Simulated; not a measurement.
# BH4NO: interaction energy of a dimer with the counterpoise correction, by script

How strongly do two molecules of BH4NO bind, and how much of that is basis error? The task is the interaction energy of a dimer with the counterpoise correction, for BH4NO.

All numbers are computed with an electronic-structure code, driven from Python. Level of theory: MP2/def2-SVPD.

### Step 1. The system

Bond lengths: N1–B2 1.478 Å, B2–O3 1.438 Å, N1–H4 0.985 Å, N1–H5 1.100 Å, B2–H6 1.198 Å, O3–H7 1.029 Å. Angles: N1–B2–O3 117.2°, N1–B2–H6 121.9°, O3–B2–H6 120.9°, B2–N1–H4 108.0°, B2–N1–H5 107.3°, H4–N1–H5 105.1°, B2–O3–H7 105.7°.

The script holds or builds the structure itself.

### Step 2. Script

Input file dimer_bh4no.py:

```python
"""Binding of a BH4NO dimer at a trial geometry."""

import dft as az

FIRST = [
    ("N", (-0.7612, 0.1055, -0.7419)),
    ("B", (0.2251, 0.1598, 0.3572)),
    ("O", (1.0279, -1.0127, 0.5791)),
    ("H", (-1.4335, -0.5769, -0.5138)),
    ("H", (-1.3092, 1.0591, -0.7379)),
    ("H", (0.3667, 1.1388, 1.0326)),
    ("H", (1.8839, -0.8737, 0.0245)),
]
SECOND = [
    ("N", (-1.0659, 3.6894, 1.4785)),
    ("B", (-1.9522, 2.5087, 1.5442)),
    ("O", (-3.1069, 2.5997, 2.3968)),
    ("H", (-0.6671, 3.8202, 2.3694)),
    ("H", (-0.2218, 3.4295, 0.823)),
    ("H", (-1.734, 1.5175, 0.9083)),
    ("H", (-3.8719, 2.9353, 1.7954)),
]

def energy(atoms, ghosts=()):
    molecule = az.Crystal.molecule()
    for symbol, xyz in atoms:
        molecule = molecule.atom(symbol, xyz)
    calc = (
        molecule.calculation()
        .basis(gaussian="def2-SVPD")
        .correlation("mp2")
    )
    deck = calc.input()
    if ghosts:
        deck = deck.set(az.key.basis.gaussian.ghost_atoms, [{"symbol": s, "position_ang": list(xyz)} for s, xyz in ghosts])
    return az.Session.from_dict(deck).plan().execute().report["free_energy_ev"]

# monomers in their own basis and in the basis of the dimer
both = energy(FIRST + SECOND)
alone = energy(FIRST) + energy(SECOND)
ghosted = energy(FIRST, SECOND) + energy(SECOND, FIRST)
print(f"dimer {both:.6f} eV")
print(f"interaction, uncorrected   {23.060548 * (both - alone):8.3f} kcal/mol")
print(f"interaction, counterpoise  {23.060548 * (both - ghosted):8.3f} kcal/mol")
print(f"basis-set superposition    {23.060548 * (alone - ghosted):8.3f} kcal/mol")
```

### Step 3. Launch

Launch:

```
python dimer_bh4no.py
```

What it wrote:

```text
dimer -8529.990743 eV
interaction, uncorrected      3.828 kcal/mol
interaction, counterpoise     6.407 kcal/mol
basis-set superposition       2.579 kcal/mol
```

It took 15 s on 1 thread of INTEL XEON PLATINUM 8581C at 2.10GHz (Emerald Rapids), shared host; peak memory 0.55 GiB.

### Step 4. Run by run

From the records of these 5 runs:

```tsv
run	system	ghost atoms	energy (eV)	iterations in all	CPU time (s)
1	B2H8N2O2	not set	-8529.9907	15	6
2	BH4NO	not set	-4265.0784	11	0.73
3	BH4NO	not set	-4265.0784	11	0.74
4	BH4NO	a list of 7	-4265.1325	11	3.5
5	BH4NO	a list of 7	-4265.1360	11	3.7
```

Totals carry meaning only in balanced differences at one level of theory.

### Step 5. Summary of results

| quantity | value |
| --- | --- |
| interaction energy, uncorrected | 3.828 kcal/mol |
| interaction energy, counterpoise | 6.407 kcal/mol |
| runs compared | 5 |

**Reading.** The pair is unbound at this geometry and level. Uncorrected it is 3.828 kcal/mol, with the counterpoise correction 6.407 kcal/mol; the difference, 2.579 kcal/mol, is the superposition error. In this basis both values are repulsive. The dimer is a generated trial pose of unrelaxed monomers, not a minimum, so the figure is no binding energy, and the basis set is small.
